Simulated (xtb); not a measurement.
# C3H7AlBF (SMILES C=[CH][AlH][CH2]BF) at GFN1-xTB

Aim: the vertical singlet–triplet gap of C3H7AlBF at GFN1-xTB, from 2 runs. 

Program for the calculation: xtb 6.7.1.

18 further runs of the same task are left out: 18 set aside as unsound or not needed.

## (1) The system as given

The species is C3H7AlBF (13 atoms), meant as a singlet with charge 0. As SMILES, `C=[CH][AlH][CH2]BF`. The shape comes from GFN2-xTB, which is rough for such elements, and wasn't checked as a minimum. This is one conformer, not always the lowest.

Bond lengths: C1–C2 1.337 Å, C2–Al3 1.977 Å, Al3–C4 2.017 Å, C4–B5 1.541 Å, B5–F6 1.331 Å, C1–H7 1.083 Å, C1–H8 1.083 Å, C2–H9 1.092 Å, Al3–H10 1.549 Å, C4–H11 1.097 Å, C4–H12 1.098 Å, B5–H13 1.177 Å. Some angles: C1–C2–Al3 118.0°, C2–Al3–C4 124.5°, Al3–C4–B5 112.4°, C4–B5–F6 119.3°, C1–C2–H9 117.0°, Al3–C2–H9 125.0°, C2–C1–H7 121.1°, C2–C1–H8 123.7°, C2–Al3–H10 121.0°, C4–Al3–H10 114.6°.

## (2) Energy and gradient at GFN1-xTB

coord reads:

```
$coord angs
    -1.8236100     1.2571500     0.0052600  C
    -1.1907500     1.1351600    -1.1659700  C
     0.3750000    -0.0681600    -1.2548200  Al
     0.9025700    -1.3637300     0.1985700  C
     1.4178400    -0.6493300     1.4627500  B
     0.5477800    -0.2660100     2.3948200  F
    -1.4956300     0.7065100     0.8779100  H
    -2.6824100     1.8989700     0.1594500  H
    -1.5737300     1.7273300    -2.0002800  H
     1.3256400    -0.0497100    -2.4775500  H
     1.6568400    -2.0056200    -0.2736100  H
     0.0011000    -1.9584600     0.3970000  H
     2.5393600    -0.3641200     1.6764900  H
$end
```

Started as:

```sh
$ xtb coord --grad --gfn1 --json | tee run.log
```

Output:

```text
* xtb version 6.7.1
[...]
[WARNING] Please study the warnings concerning your input carefully
-1- prog_main_parseArguments: The use of '--gfn1' is discouraged, please use '--gfn 1' next time
########################################################################
[...]
          :  # basis functions                  44          :
[...]
          :  # electrons                        32          :
[...]
          :  Hamiltonian                  GFN1-xTB          :
[...]
          :  net charge                          0          :
          :  unpaired electrons                  0          :
[...]
   *** convergence criteria satisfied after 11 iterations ***
[...]
         ::                     SUMMARY                     ::
         :::::::::::::::::::::::::::::::::::::::::::::::::::::
         :: total energy             -17.916538955310 Eh    ::
         :: gradient norm              0.032546982561 Eh/a0 ::
         :: HOMO-LUMO gap              4.255090819073 eV    ::
         ::.................................................::
         :: SCC energy               -18.105971044703 Eh    ::
         :: -> electrostatic           0.023696601742 Eh    ::
         :: repulsion energy           0.193745667375 Eh    ::
         :: dispersion energy         -0.004313577982 Eh    ::
         :: halogen bond corr.         0.000000000000 Eh    ::
         :: add. restraining           0.000000000000 Eh    ::
         :: total charge               0.000000000000 e     ::
         :::::::::::::::::::::::::::::::::::::::::::::::::::::
[...]
        16        2.0000           -0.4179429             -11.3728 (HOMO)
        17                         -0.2615712              -7.1177 (LUMO)
[...]
     #   Z sym  total        # sym  WBO       # sym  WBO       # sym  WBO
 ---------------------------------------------------------------------------
     1   6 C    3.996 --     2 C    1.927     8 H    0.968     7 H    0.952
                             3 Al   0.138
     2   6 C    3.934 --     1 C    1.927     9 H    0.941     3 Al   0.889
     3  13 Al   2.995 --     2 C    0.889    10 H    0.815     4 C    0.777
                             1 C    0.138     5 B    0.116
     4   6 C    3.943 --     5 B    1.135    11 H    0.917    12 H    0.913
                             3 Al   0.777
     5   5 B    3.238 --     4 C    1.135     6 F    1.011    13 H    0.919
                             3 Al   0.116
     6   9 F    1.136 --     5 B    1.011
     7   1 H    1.007 --     1 C    0.952
     8   1 H    1.006 --     1 C    0.968
     9   1 H    1.003 --     2 C    0.941
[...]
          | TOTAL ENERGY              -17.916538955310 Eh   |
          | GRADIENT NORM               0.032546982561 Eh/α |
          | HOMO-LUMO GAP               4.255090819073 eV   |
           -------------------------------------------------
[...]
```

Standard error:

```text
normal termination of xtb
```

Run time: 0.034 s. Hardware: 1 thread of Intel Xeon 6975P-C (Granite Rapids), shared host.

## (3) The triplet

start.xyz reads:

```xyz
13
C3H7AlBF
C     -1.82361000     1.25715000     0.00526000
C     -1.19075000     1.13516000    -1.16597000
Al     0.37500000    -0.06816000    -1.25482000
C      0.90257000    -1.36373000     0.19857000
B      1.41784000    -0.64933000     1.46275000
F      0.54778000    -0.26601000     2.39482000
H     -1.49563000     0.70651000     0.87791000
H     -2.68241000     1.89897000     0.15945000
H     -1.57373000     1.72733000    -2.00028000
H      1.32564000    -0.04971000    -2.47755000
H      1.65684000    -2.00562000    -0.27361000
H      0.00110000    -1.95846000     0.39700000
H      2.53936000    -0.36412000     1.67649000
```

Started as:

```sh
$ xtb start.xyz --grad --gfn 1 --uhf 2 -P 1 > out.txt
```

Output:

```text
* xtb version 6.7.1
[...]
          :  # basis functions                  44          :
[...]
          :  # electrons                        32          :
[...]
          :  Hamiltonian                  GFN1-xTB          :
[...]
          :  net charge                          0          :
          :  unpaired electrons                  2          :
[...]
   *** convergence criteria satisfied after 15 iterations ***
[...]
         ::                     SUMMARY                     ::
         :::::::::::::::::::::::::::::::::::::::::::::::::::::
         :: total energy             -17.751978378903 Eh    ::
         :: gradient norm              0.098605962789 Eh/a0 ::
         :: HOMO-LUMO gap              0.353818712705 eV    ::
         ::.................................................::
         :: SCC energy               -17.941410468296 Eh    ::
         :: -> electrostatic           0.023132461258 Eh    ::
         :: repulsion energy           0.193745667375 Eh    ::
         :: dispersion energy         -0.004313577982 Eh    ::
         :: halogen bond corr.         0.000000000000 Eh    ::
         :: add. restraining           0.000000000000 Eh    ::
         :: total charge               0.000000000003 e     ::
         :::::::::::::::::::::::::::::::::::::::::::::::::::::
[...]
        17        0.9989           -0.2481287              -6.7519 (HOMO)
        18        0.0011           -0.2351261              -6.3981 (LUMO)
[...]
     #   Z sym  total        # sym  WBO       # sym  WBO       # sym  WBO
 ---------------------------------------------------------------------------
     1   6 C    3.748 --     2 C    1.588     7 H    0.904     8 H    0.890
                             3 Al   0.211
     2   6 C    3.623 --     1 C    1.588     9 H    0.902     3 Al   0.866
     3  13 Al   3.039 --     2 C    0.866    10 H    0.793     4 C    0.745
                             1 C    0.211     5 B    0.125
     4   6 C    3.932 --     5 B    1.073    12 H    0.922    11 H    0.916
                             3 Al   0.745    10 H    0.105
     5   5 B    3.304 --     4 C    1.073     6 F    1.001    13 H    0.913
                             3 Al   0.125
     6   9 F    1.140 --     5 B    1.001
     7   1 H    1.000 --     1 C    0.904
     8   1 H    0.992 --     1 C    0.890
     9   1 H    0.995 --     2 C    0.902
[...]
          | TOTAL ENERGY              -17.751978378903 Eh   |
          | GRADIENT NORM               0.098605962789 Eh/α |
          | HOMO-LUMO GAP               0.353818712705 eV   |
           -------------------------------------------------
[...]
```

Standard error:

```text
normal termination of xtb
```

Wall time 0.038 s (1 thread of Intel Xeon 6975P-C (Granite Rapids), shared host).

## (4) Summary of results

At GFN1-xTB:

```
                                        quantity          value
                           singlet: total energy   -17.91654 Eh
                          singlet: dipole moment         1.84 D
                            singlet: HOMO energy      -11.37 eV
                            singlet: LUMO energy       -7.12 eV
                          singlet: HOMO–LUMO gap        4.26 eV
                      singlet: dispersion energy  -11.33 kJ/mol
               singlet: largest force on an atom     1.194 eV/Å
                           triplet: total energy   -17.75198 Eh
                          triplet: dipole moment         2.28 D
            triplet: HOMO energy (partly filled)       -6.75 eV
                            triplet: LUMO energy       -6.40 eV
                      triplet: dispersion energy  -11.33 kJ/mol
               triplet: largest force on an atom     3.376 eV/Å
vertical energy of the triplet above the singlet       4.478 eV
```

The method runs without spin polarisation, so open shells lack the exchange term that lowers high spin: such gaps come out too high and can have the wrong sign. The largest force (singlet) is 1.19 eV/Å: the shape isn't a stationary point for this species at this level. At this shape the triplet lies 4.48 eV (103 kcal/mol) above the singlet. Mulliken charges (singlet) run from -0.30 on F6 to +0.39 on B5. Mulliken charges (triplet) run from -0.30 on F6 to +0.36 on B5.
